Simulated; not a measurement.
# Be3AlP3: one candidate of a structure search

The task: take a trial cell of Be3AlP3 to zero force and stress.

Method: DFT PBE, scalar-relativistic, plane waves, PAW.

## Step 1: Starting point

The structure is hexagonal, space group P-62m (No. 189). The conventional cell has a = 5.111 Å, b = 5.111 Å, c = 4.506 Å, α = 90.00°, β = 90.00°, γ = 120.00°. Be (site symmetry -62m) has 2 Al at 2.25 Å and 3 P at 2.33 Å in its first shell of neighbours. Around Be (site symmetry -6) lie 3 P at 1.49 Å. Around Al (site symmetry -62m) lie 2 Be at 2.25 Å. P (site symmetry m2m) has 3 Be at 1.49 to 2.33 Å in its first shell of neighbours.

Coordinates:

```cif
data_structure
_symmetry_space_group_name_H-M 'P 1'
_symmetry_Int_Tables_number 1
_cell_length_a 5.1114
_cell_length_b 5.1114
_cell_length_c 4.5061
_cell_angle_alpha 90.000
_cell_angle_beta 90.000
_cell_angle_gamma 120.000
_cell_volume 101.96
loop_
_atom_site_label
_atom_site_type_symbol
_atom_site_fract_x
_atom_site_fract_y
_atom_site_fract_z
_atom_site_occupancy
Be1 Be 0.00000 0.00000 0.50000 1
Be2 Be 0.33333 0.66667 0.50000 1
Be3 Be 0.66667 0.33333 0.50000 1
Al1 Al 0.00000 0.00000 0.00000 1
P1 P 0.54419 0.00000 0.50000 1
P2 P 0.00000 0.54419 0.50000 1
P3 P 0.45581 0.45581 0.50000 1
```

A structure generator made this guess: random cell by space group and Wyckoff sites (P-62m, No. 189). Its size is a rough estimate.

## Step 2: A first look at the guess

input.yaml

```yaml
crystal:
  lattice:
    - [5.11140837, 0.0, 0.0]
    - [-2.55570419, 4.4266095, 0.0]
    - [0.0, 0.0, 4.50609347]
  atoms:
    - { symbol: Be, position: [0.0, 0.0, 0.5] }
    - { symbol: Be, position: [0.33333333, 0.66666667, 0.5] }
    - { symbol: Be, position: [0.66666667, 0.33333333, 0.5] }
    - { symbol: Al, position: [0.0, 0.0, 0.0] }
    - { symbol: P, position: [0.54419346, 0.0, 0.5] }
    - { symbol: P, position: [0.0, 0.54419346, 0.5] }
    - { symbol: P, position: [0.45580654, 0.45580654, 0.5] }
basis:
  ecutwfc: 420
kpoints:
  mp_grid: { grid: [6, 6, 4] }
hamiltonian:
  xc: pbe
scf:
  occupations: { method: gaussian, width: 0.1 }
  lower_state_search: "off"
output:
  forces: true
  stress: true
  eigenvalues: true
```

The run is started by

```sh
$ dft run input.yaml --threads 1 --pin off --max-ram 2560MiB --backend cpu --events-out ev --progress --plain --runs-dir out
```

The log of the run, shortened:

```text
[...]
SCF converged after 8 iterations
Free energy (F): -3058.359768 eV
[...]
E sigma→0 (E₀):  -3058.349273 eV
Entropy (-TS):   -0.020989 eV (-2.998 meV/atom)
Fermi energy:    6.483165 eV
[...]
--- Forces (eV/Å), atoms counted from 1 ---
  atom   1  Be    -0.00000000     0.00000000     0.00000000
  atom   2  Be     0.00000000     0.00000000    -0.00000000
  atom   3  Be    -0.00000000    -0.00000000    -0.00000000
  atom   4  Al    -0.00000000     0.00000000     0.00000000
  atom   5  P      6.07510068     0.00000000     0.00000000
  atom   6  P     -3.03755034     5.26119152    -0.00000000
  atom   7  P     -3.03755034    -5.26119152    -0.00000000
[...]
--- Stress (GPa, compression-positive) ---
      124.135563      -0.000000       0.000000
       -0.000000     124.135563      -0.000000
        0.000000      -0.000000      -0.724933
  P = ⅓ Tr σ = 82.5154 GPa (825.154 kbar)
--- Band table (eV; the first three rows and the last of 21) ---
  k-point 0: bands = ["-7.5477", "-3.8310", "-3.8310", "-0.6191", "-0.6191", "-0.1278", "0.8401", "1.7170", "6.2922", "6.5927", "6.6372", "6.6372", "6.7625", "6.7625", "7.1028", "10.4159", "10.4159", "11.1859", "11.3484"]
[...]
```

It took 3.6 s on 1 thread of AMD EPYC 7B13 (Zen 3), shared host; peak memory 0.38 GiB.

The probe gives pressure 82.5 GPa, largest force 6.08 eV/Å, gap on this mesh none (metal). A guess like this is first relaxed loosely on the coarse mesh.

## Step 3: A loose first relaxation

Edit input.yaml of step 2 so:

```diff
@@ -26 +26,6 @@
   eigenvalues: true
+relax:
+  adjacent_minimum: "off"
+  f_tol: 0.04
+  max_steps: 70
+  cell: { stress_tol: 0.4 }
```

The run is started by

```sh
$ dft run input.yaml --threads 1 --pin off --max-ram 2560MiB --backend cpu --events-out ev --progress --plain --runs-dir out
```

The log of the run:

```text
Warning: RAYON_NUM_THREADS=1 ignored (pool sized by the plan → 1); use --threads N
Engine: dft, x86_64-unknown-linux-gnu
Pseudopotentials: kind: paw
Pseudopotential: Be, paw, valence charge 2, recommended cutoff 420 eV (normal), Be.paw
Pseudopotential: Al, paw, valence charge 3, recommended cutoff 420 eV (normal), Al.paw
Pseudopotential: P, paw, valence charge 5, recommended cutoff 420 eV (normal), P.paw
Functional definition: PBE
  parameter kappa = 0.804
  parameter beta = 0.06672455060314922
  exchange = pbe_x(kappa = kappa, mu = beta*pi^2/3)
  correlation = pbe_c(beta = beta)
Crystal: 7 atoms, lattice volume = 101.956 Å³
Basis set: ecut = 420 eV, 2025 PW (Γ), exchange–correlation on 72×72×64 points (8 copies of the dense FFT grid, shifted against one another)
Bands: 19, of which v1, the nominal top of the filled ones, is band 12 counted from 1 (11 counted from 0)
Symmetry: 12 space group operations
Space group: P-62m (ITA 189), of the structure as read, at distance tolerance 4.7e-5 Å
k-points: 21 of 144 (time reversal used)
Non-local potential: Be, projectors of the file, l = 0: 2, l = 1: 2, l = 2: 1
Non-local potential: Al, projectors of the file, l = 0: 2, l = 1: 2, l = 2: 1
Non-local potential: P, projectors of the file, l = 0: 2, l = 1: 2, l = 2: 2
PAW form: soft (Blöchl's): semilocal exchange-correlation on the pseudo side does not see the compensation charge
PAW one-centre angular grid: Be, 110 points (default); XC on 64 Gauss nodes
PAW one-centre angular grid: Al, 110 points (default); XC on 64 Gauss nodes
PAW one-centre angular grid: P, 110 points (default); XC on 64 Gauss nodes
Initial density: superposition of atomic densities (neutral atoms: chi_scale 0, normalization atom), corrected by the library's trained network
Initial wavefunctions: pseudopotential atomic-orbital guess
Functional: x = pbe(κ = 0.804, μ = 0.2195149727645171), c = pbe(β = 0.06672455060314922)
SCF iter   1: F=—  HF=-3058.521150 eV  |F-HF|=—  |Δ(HF+E_count)|=         —  Δρ=1.50e-2  dr2=7.18e-1  ethr=1.77e-3  ⟨swp⟩=9.7  Hψ=3306  notcnv=0
preconditioner: auto → Kerker (q_TF=auto, 2.144 Å⁻¹)  [metal: Δε(μ)=0.083 eV  Ē_g=8.553 eV  σ=0.100 eV  W_gap=0.43  n_scr=20 (ndim 8)  ℏωp=18.0 eV  f_vac=0.000  D(μ)=3.53/eV (n_scr^D=26)]
SCF iter   2: F=—  HF=-3058.387949 eV  |F-HF|=—  |Δ(HF+E_count)|=   1.33e-1  Δρ=6.28e-3  dr2=1.37e-1  ethr=1.77e-3  ⟨swp⟩=2.1  Hψ=629  notcnv=0  defer=25
SCF iter   3: F=—  HF=-3058.360241 eV  |F-HF|=—  |Δ(HF+E_count)|=   2.77e-2  Δρ=1.43e-3  dr2=3.40e-3  ethr=5.72e-4  ⟨swp⟩=2.3  Hψ=582  notcnv=0  defer=33
SCF iter   4: F=—  HF=-3058.359820 eV  |F-HF|=—  |Δ(HF+E_count)|=   4.21e-4  Δρ=3.58e-4  dr2=3.46e-4  ethr=1.41e-5  ⟨swp⟩=2.2  Hψ=619  notcnv=0  defer=31
SCF iter   5: F=—  HF=-3058.359764 eV  |F-HF|=—  |Δ(HF+E_count)|=   5.58e-5  Δρ=1.03e-4  dr2=1.79e-5  ethr=1.44e-6  ⟨swp⟩=2.9  Hψ=607  notcnv=0  defer=31
SCF iter   6: F=—  HF=-3058.359766 eV  |F-HF|=—  |Δ(HF+E_count)|=   1.50e-6  Δρ=2.78e-5  dr2=1.51e-6  ethr=7.47e-8  ⟨swp⟩=2.2  Hψ=594  notcnv=0  defer=31
SCF iter   7: F=—  HF=-3058.359767 eV  |F-HF|=—  |Δ(HF+E_count)|=   1.53e-6  Δρ=8.40e-6  dr2=1.63e-7  ethr=6.29e-9  ⟨swp⟩=2.4  Hψ=592  notcnv=0  defer=31
SCF iter   8: F=-3058.359768 eV  HF=-3058.359768 eV  |F-HF|=1.19e-8  |Δ(HF+E_count)|=   1.93e-7  Δρ=2.62e-6  dr2=1.41e-8  ethr=4.17e-10  ⟨swp⟩=13.1  Hψ=2284  notcnv=0
SCF 1 converged in 8 iterations: F = -3058.359768 eV  dr2 = 1.41e-8
relax step   1: F+E_penalty+E_count = -3058.35976757 eV  Δ(F+E_penalty+E_count) = +0.000e0 eV  max|allowed force component| = 6.075e0 eV/Å  Δτ_max = 0.0000 Å  P = +82.515 GPa  Ω = 101.956 Å³  (8 SCF iters, dr2 threshold 1.00e-7 eV, accepted)
Crystal: 7 atoms, lattice volume = 112.122 Å³
Basis set: ecut = 420 eV, 2205 PW (Γ), exchange–correlation on 72×72×64 points (8 copies of the dense FFT grid, shifted against one another)
Initial density: handed on by an earlier stage of this run
Initial wavefunctions: those handed on with the density
SCF iter   1: F=—  HF=-3065.817214 eV  |F-HF|=—  |Δ(HF+E_count)|=         —  Δρ=1.83e-2  dr2=8.25e-1  ethr=3.10e-3  ⟨swp⟩=9.5  Hψ=2519  notcnv=0
preconditioner: auto → Kerker (q_TF=auto, 2.110 Å⁻¹)  [metal: Δε(μ)=0.006 eV  Ē_g=8.139 eV  σ=0.100 eV  W_gap=0.03  n_scr=20 (ndim 8)  ℏωp=17.2 eV  f_vac=0.004  D(μ)=3.34/eV (n_scr^D=20)]
SCF iter   2: F=—  HF=-3065.621485 eV  |F-HF|=—  |Δ(HF+E_count)|=   1.96e-1  Δρ=8.25e-3  dr2=1.64e-1  ethr=3.10e-3  ⟨swp⟩=1.3  Hψ=583  notcnv=0  defer=4
SCF iter   3: F=—  HF=-3065.574102 eV  |F-HF|=—  |Δ(HF+E_count)|=   4.74e-2  Δρ=1.85e-3  dr2=6.80e-3  ethr=6.84e-4  ⟨swp⟩=2.7  Hψ=730  notcnv=0  defer=26
SCF iter   4: F=—  HF=-3065.573937 eV  |F-HF|=—  |Δ(HF+E_count)|=   1.65e-4  Δρ=5.60e-4  dr2=1.05e-3  ethr=2.83e-5  ⟨swp⟩=2.0  Hψ=520  notcnv=0  defer=27
SCF iter   5: F=—  HF=-3065.574321 eV  |F-HF|=—  |Δ(HF+E_count)|=   3.84e-4  Δρ=2.31e-4  dr2=1.28e-4  ethr=4.38e-6  ⟨swp⟩=2.3  Hψ=614  notcnv=0  defer=27
SCF iter   6: F=—  HF=-3065.574403 eV  |F-HF|=—  |Δ(HF+E_count)|=   8.24e-5  Δρ=4.45e-5  dr2=3.03e-6  ethr=5.32e-7  ⟨swp⟩=2.0  Hψ=621  notcnv=0  defer=30
SCF iter   7: F=-3065.574409 eV  HF=-3065.574408 eV  |F-HF|=3.99e-7  |Δ(HF+E_count)|=   4.75e-6  Δρ=1.22e-5  dr2=2.32e-7  ethr=2.92e-9  ⟨swp⟩=13.6  Hψ=2494  notcnv=0
SCF 2 converged in 7 iterations: F = -3065.574409 eV  dr2 = 2.32e-7
relax step   2: F+E_penalty+E_count = -3065.57440852 eV  Δ(F+E_penalty+E_count) = -7.215e0 eV  max|allowed force component| = 5.530e0 eV/Å  Δτ_max = 0.0369 Å  P = +54.713 GPa  Ω = 112.122 Å³  energy of the carried Pulay correction = -1.983e-3 eV  (7 SCF iters, dr2 threshold 7.00e-7 eV, accepted)
Crystal: 7 atoms, lattice volume = 122.432 Å³
Basis set: ecut = 420 eV, 2379 PW (Γ), exchange–correlation on 72×72×64 points (8 copies of the dense FFT grid, shifted against one another)
SCF iter   1: F=—  HF=-3072.050599 eV  |F-HF|=—  |Δ(HF+E_count)|=         —  Δρ=1.81e-2  dr2=8.56e-1  ethr=3.10e-3  ⟨swp⟩=9.5  Hψ=2636  notcnv=0
preconditioner: auto → Kerker (q_TF=auto, 2.079 Å⁻¹)  [metal: Δε(μ)=0.041 eV  Ē_g=7.869 eV  σ=0.100 eV  W_gap=0.22  n_scr=20 (ndim 8)  ℏωp=16.4 eV  f_vac=0.003  D(μ)=5.44/eV (n_scr^D=46)]
SCF iter   2: F=—  HF=-3071.849266 eV  |F-HF|=—  |Δ(HF+E_count)|=   2.01e-1  Δρ=8.36e-3  dr2=1.72e-1  ethr=3.10e-3  ⟨swp⟩=1.2  Hψ=575  notcnv=0  defer=6
SCF iter   3: F=—  HF=-3071.802652 eV  |F-HF|=—  |Δ(HF+E_count)|=   4.66e-2  Δρ=1.83e-3  dr2=3.97e-3  ethr=7.16e-4  ⟨swp⟩=3.1  Hψ=783  notcnv=0  defer=30
SCF iter   4: F=—  HF=-3071.803175 eV  |F-HF|=—  |Δ(HF+E_count)|=   5.23e-4  Δρ=4.16e-4  dr2=4.35e-4  ethr=1.65e-5  ⟨swp⟩=1.5  Hψ=488  notcnv=0  defer=30
SCF iter   5: F=—  HF=-3071.803328 eV  |F-HF|=—  |Δ(HF+E_count)|=   1.53e-4  Δρ=1.45e-4  dr2=6.45e-5  ethr=1.81e-6  ⟨swp⟩=2.2  Hψ=607  notcnv=0  defer=33
SCF iter   6: F=—  HF=-3071.803389 eV  |F-HF|=—  |Δ(HF+E_count)|=   6.10e-5  Δρ=3.98e-5  dr2=5.09e-6  ethr=2.69e-7  ⟨swp⟩=2.2  Hψ=632  notcnv=0  defer=33
SCF iter   7: F=-3071.803393 eV  HF=-3071.803393 eV  |F-HF|=2.67e-7  |Δ(HF+E_count)|=   4.09e-6  Δρ=1.34e-5  dr2=3.04e-7  ethr=2.92e-9  ⟨swp⟩=13.0  Hψ=2416  notcnv=0
SCF 3 converged in 7 iterations: F = -3071.803393 eV  dr2 = 3.04e-7
relax step   3: F+E_penalty+E_count = -3071.80339336 eV  Δ(F+E_penalty+E_count) = -6.229e0 eV  max|allowed force component| = 5.669e0 eV/Å  Δτ_max = 0.1009 Å  P = +32.707 GPa  Ω = 122.432 Å³  energy of the carried Pulay correction = -3.811e-3 eV  (7 SCF iters, dr2 threshold 7.00e-7 eV, accepted)
[... from here on, the SCF cycles and remarks between the steps are left out ...]
relax step   4: F+E_penalty+E_count = -3077.73009897 eV  Δ(F+E_penalty+E_count) = -5.927e0 eV  max|allowed force component| = 4.663e0 eV/Å  Δτ_max = 0.1953 Å  P = +14.235 GPa  Ω = 132.048 Å³  energy of the carried Pulay correction = -5.373e-3 eV  (8 SCF iters, dr2 threshold 7.00e-7 eV, accepted)
relax step   5: F+E_penalty+E_count = -3080.78189088 eV  Δ(F+E_penalty+E_count) = -3.052e0 eV  max|allowed force component| = 2.257e0 eV/Å  Δτ_max = 0.1932 Å  P = +5.342 GPa  Ω = 137.280 Å³  energy of the carried Pulay correction = -6.171e-3 eV  (7 SCF iters, dr2 threshold 7.00e-7 eV, accepted)
relax step   6: F+E_penalty+E_count = -3081.56396479 eV  Δ(F+E_penalty+E_count) = -7.821e-1 eV  max|allowed force component| = 4.074e-1 eV/Å  Δτ_max = 0.1495 Å  P = -1.828 GPa  Ω = 147.161 Å³  energy of the carried Pulay correction = -7.588e-3 eV  (7 SCF iters, dr2 threshold 7.00e-7 eV, accepted)
relax step   7: F+E_penalty+E_count = -3081.62691403 eV  Δ(F+E_penalty+E_count) = -6.295e-2 eV  max|allowed force component| = 2.254e-2 eV/Å  Δτ_max = 0.0216 Å  P = -1.114 GPa  Ω = 143.493 Å³  energy of the carried Pulay correction = -7.075e-3 eV  (6 SCF iters, dr2 threshold 7.00e-7 eV, accepted)
relax step   8: F+E_penalty+E_count = -3081.63989522 eV  Δ(F+E_penalty+E_count) = -1.298e-2 eV  max|allowed force component| = 2.522e-1 eV/Å  Δτ_max = 0.0116 Å  P = +0.373 GPa  Ω = 136.587 Å³  energy of the carried Pulay correction = -6.067e-3 eV  (6 SCF iters, dr2 threshold 7.00e-7 eV, accepted)
relax step   9: F+E_penalty+E_count = -3081.65905182 eV  Δ(F+E_penalty+E_count) = -1.916e-2 eV  max|allowed force component| = 3.400e-2 eV/Å  Δτ_max = 0.0101 Å  P = -0.156 GPa  Ω = 139.293 Å³  energy of the carried Pulay correction = -6.469e-3 eV  (6 SCF iters, dr2 threshold 7.00e-7 eV, accepted)
relax step  10: F+E_penalty+E_count = -3081.76399793 eV  Δ(F+E_penalty+E_count) = -1.049e-1 eV  max|allowed force component| = 3.323e-2 eV/Å  Δτ_max = 0.0000 Å  P = +0.549 GPa  Ω = 139.293 Å³  stress off target by 9.32e-1 GPa  SCF on the basis re-selected at this cell (its energy is not comparable with the rows above)  (5 SCF iters)
relax step  11: F+E_penalty+E_count = -3081.76687576 eV  Δ(F+E_penalty+E_count) = -2.878e-3 eV  max|allowed force component| = 5.206e-2 eV/Å  Δτ_max = 0.0003 Å  P = -0.161 GPa  Ω = 140.567 Å³  energy of the carried Pulay correction = -1.626e-4 eV  (5 SCF iters, dr2 threshold 7.00e-7 eV, accepted)
relax step  12: F+E_penalty+E_count = -3081.76735291 eV  Δ(F+E_penalty+E_count) = -4.772e-4 eV  max|allowed force component| = 4.549e-3 eV/Å  Δτ_max = 0.0029 Å  P = +0.002 GPa  Ω = 140.190 Å³  energy of the carried Pulay correction = -1.137e-4 eV  (5 SCF iters, dr2 threshold 1.69e-7 eV, accepted)
iter 1 solved again at ethr=3.91e-6 eV; its pass at ethr=3.10e-3 eV (dr2=9.38e-4 eV) is discarded
SCF iter   1: F=—  HF=-3081.767438 eV  |F-HF|=—  |Δ(HF+E_count)|=         —  Δρ=7.41e-6  dr2=3.47e-8  ethr=3.91e-6  ⟨swp⟩=3.0  Hψ=3934  notcnv=0
eigensolver tolerance schedule: the retry pair's looser diagonalisation over-reported the residual by 26982.51 of it (diagonalisation noise at an unbounded share of the residual, at the tolerance the schedule requests for it); recorded, not acted on — ethr = c·dr2/N_el stays at c = 1.0e-1
preconditioner: auto → Resta (q_TF=auto, 2.033 Å⁻¹)  ε∞=4.7  [insulator: Δε(μ)=0.159 eV  Ē_g=7.945 eV  σ=0.100 eV  W_gap=0.70  n_scr=26 (ndim 8)  ℏωp=15.4 eV  f_vac=0.001  D(μ)=1.38/eV (n_scr^D=6)  ε∞_Penn≈4.7]
SCF iter   2: F=—  HF=-3081.767474 eV  |F-HF|=—  |Δ(HF+E_count)|=   3.61e-5  Δρ=3.74e-6  dr2=1.39e-8  ethr=1.45e-10  ⟨swp⟩=4.3  Hψ=1083  notcnv=0
SCF iter   3: F=—  HF=-3081.767474 eV  |F-HF|=—  |Δ(HF+E_count)|=   6.14e-8  Δρ=1.97e-6  dr2=5.12e-9  ethr=5.79e-11  ⟨swp⟩=2.3  Hψ=568  notcnv=0
SCF iter   4: F=-3081.767474 eV  HF=-3081.767474 eV  |F-HF|=8.15e-10  |Δ(HF+E_count)|=   2.33e-8  Δρ=4.23e-7  dr2=5.78e-10  ethr=1.87e-11  ⟨swp⟩=8.3  Hψ=1981  notcnv=0
SCF 13 converged in 4 iterations: F = -3081.767474 eV  dr2 = 5.78e-10
relax step  13: F+E_penalty+E_count = -3081.76747440 eV  Δ(F+E_penalty+E_count) = -1.215e-4 eV  max|allowed force component| = 4.514e-3 eV/Å  Δτ_max = 0.0000 Å  P = +0.002 GPa  Ω = 140.190 Å³  stress off target by 3.97e-3 GPa  SCF on the basis re-selected at this cell (its energy is not comparable with the rows above)  (4 SCF iters)
basis re-selected at this cell: Δ(F+E_penalty+E_count) = -1.215e-4 eV, ΔP = +0.000 GPa vs the last step (what re-selecting the basis moved, of the pressure what is left beyond the Pulay correction that the steps carried, after the strain that the cell walked since its last selection, with what the two solves' SCF thresholds leave and, on support functions, any second-order correction that the steps lacked; it is no measure of the basis error at this ecutwfc). This SCF's stress stands 3.97e-3 GPa from its target on what of the cell is left free (relax.cell.stress_tol is 4.00e-1 GPa) and its largest allowed force component is 4.51e-3 eV/Å (relax.f_tol is 4.00e-2 eV/Å): within both
SCF converged after 4 iterations
Free energy (F): -3081.767474 eV
Harris-Foulkes:  -3081.767474 eV  (|F-HF|=8.15e-10)
Internal energy: -3081.760559 eV  (E = F + TS)
E sigma→0 (E₀):  -3081.764017 eV
Entropy (-TS):   -0.006915 eV (-0.988 meV/atom)
Fermi energy:    3.411211 eV
--- Per-component energies (eV) ---
  E_band       = -27.368616
  E_kinetic    = 289.564976
  E_local      = -390.686605  (includes V_loc(G=0)·N_el)
  E_nonlocal   = 127.542208
  E_hartree    = 122.365798
  E_xc         = -279.305425
  E_vxc        = -267.745736  (∫ρ·V_xc dr)
  E_paw        = -2354.324196  (= ΣΔE_a)
  E_vpaw       = -30.774854  (= ΣTr[D̂ρ^β])
  E_aug_tail   = 0.000005  (compensation charges beyond the density's cutoff)
  E_ewald      = -596.917320
  E_smearing   = -0.006915  (= −TS)
  E_closure    = 0.000000  (closes the sum)
  Σ components = -3081.767474   (vs F -3081.767474, Δ=0.00e0)
--- Forces (eV/Å), atoms counted from 1 ---
  atom   1  Be    -0.00000000    -0.00000000     0.00000000
  atom   2  Be     0.00000000    -0.00000000     0.00000000
  atom   3  Be    -0.00000000    -0.00000000     0.00000000
  atom   4  Al     0.00000000    -0.00000000    -0.00000000
  atom   5  P     -0.00451408    -0.00000000    -0.00000000
  atom   6  P      0.00225704    -0.00390931     0.00000000
  atom   7  P      0.00225704     0.00390931    -0.00000000
  max |Σ_I F_I| component: 1.14e-17 eV/Å
--- Stress (GPa, compression-positive) ---
        0.003968       0.000000      -0.000000
        0.000000       0.003968       0.000000
       -0.000000       0.000000      -0.003154
  P = ⅓ Tr σ = 0.0016 GPa (0.016 kbar)
--- Band table (eV; the first three rows and the last of 21) ---
  k-point 0: bands = ["-7.8399", "-5.9040", "-5.9040", "-2.3728", "-0.7253", "-0.7253", "-0.3073", "0.3004", "3.0954", "3.0954", "3.3074", "3.6201", "3.6201", "4.5823", "7.0974", "7.0974", "7.7051", "8.5303", "8.5303"]
  k-point 1: bands = ["-7.6296", "-5.7879", "-5.7879", "-2.3786", "-1.0710", "-0.5640", "-0.5640", "-0.1619", "2.3803", "2.3803", "3.1982", "3.1982", "3.3564", "5.8129", "6.5231", "6.8642", "6.8642", "8.5934", "8.5934"]
  k-point 2: bands = ["-7.3771", "-5.6622", "-5.6622", "-2.7994", "-1.4222", "-0.3712", "-0.3712", "0.0020", "1.5419", "1.5419", "2.4835", "3.2594", "3.2594", "5.6989", "6.1256", "6.1256", "8.2457", "8.6789", "8.6789"]
  k-point 20: bands = ["-6.6986", "-6.2562", "-6.2562", "-2.5713", "-0.8752", "-0.1049", "-0.1049", "0.6683", "0.6683", "1.8390", "1.8390", "2.3143", "4.5704", "5.5906", "5.5906", "6.8797", "7.8753", "7.8753", "8.9339"]
--- Relaxed structure (11 steps of the walk, 11 accepted, 2 SCFs on fresh bases) ---
  F+E_penalty+E_count = -3081.76747440 eV   max|allowed force component| = 4.514e-3 eV/Å   (the final SCF, on the basis selected at the relaxed cell)
  cell:  # Å, volume = 140.1903 Å³
    - [6.218571800125372, 3.512039824564945e-9, 1.3769434960405777e-17]
    - [-3.1092859031042015, 5.3854411524100785, -6.8847174869375465e-18]
    - [1.2138799417313725e-17, -1.0515299680139559e-33, 4.186064593375527]
  atoms:
    - { symbol: Be, position: [-1.1782485991749968e-18, 1.3121162523302911e-20, 0.5000000000000001] }
    - { symbol: Be, position: [0.33333333333333337, 0.6666666666666667, 0.5000000000000001] }
    - { symbol: Be, position: [0.6666666666666667, 0.33333333333333337, 0.5000000000000001] }
    - { symbol: Al, position: [-1.178248599174997e-18, 1.3121162523304792e-20, 3.368165056288233e-34] }
    - { symbol: P, position: [0.6725256771698706, -5.78666914776896e-19, 0.5000000000000001] }
    - { symbol: P, position: [5.453513939095786e-17, 0.6725256771698707, 0.5000000000000001] }
    - { symbol: P, position: [0.32747432283012984, 0.32747432283012984, 0.5000000000000001] }
```

Run time: 50 s. Hardware: 1 thread of AMD EPYC 7B13 (Zen 3), shared host; peak memory 0.44 GiB.

Relaxation path:

| step | energy from step 1 (eV/cell) | largest force component (eV/Å) | pressure (GPa) | volume (Å³) |
| --- | --- | --- | --- | --- |
| 1 | 0.0000 | 6.0751 | 82.52 | 101.96 |
| 2 | -7.2146 | 5.5300 | 54.71 | 112.12 |
| 3 | -13.4436 | 5.6685 | 32.71 | 122.43 |
| 4 | -19.3703 | 4.6631 | 14.24 | 132.05 |
| 5 | -22.4221 | 2.2566 | 5.34 | 137.28 |
| 6 | -23.2042 | 0.4074 | -1.83 | 147.16 |
| 7 | -23.2671 | 0.0225 | -1.11 | 143.49 |
| 8 | -23.2801 | 0.2522 | 0.37 | 136.59 |
| 9 | -23.2993 | 0.0340 | -0.16 | 139.29 |
| 10 | -23.4042 | 0.0332 | 0.55 | 139.29 |
| 11 | -23.4071 | 0.0521 | -0.16 | 140.57 |
| 12 | -23.4076 | 0.0045 | 0.00 | 140.19 |
| 13 | -23.4077 | 0.0045 | 0.00 | 140.19 |

Step 1 is the start. Steps 10, 13 each repeat the geometry before them on a plane-wave basis chosen anew, so the energy can jump there without any move.

|  | before | after | change |
| --- | --- | --- | --- |
| a (Å) | 5.111 | 6.219 | +21.7 % |
| b (Å) | 5.111 | 6.219 | +21.7 % |
| c (Å) | 4.506 | 4.186 | -7.1 % |
| volume (Å³/atom) | 14.57 | 20.03 | +37.5 % |
| shortest distance (Å) | 1.493 | 2.036 | +36.4 % |
| space group (0.01 Å) | P-62m | P-62m | same |

Forces and stress were held to the start's 12 operations: a distortion of lower symmetry was not tested.

(Part 1 of 2 ends here.)
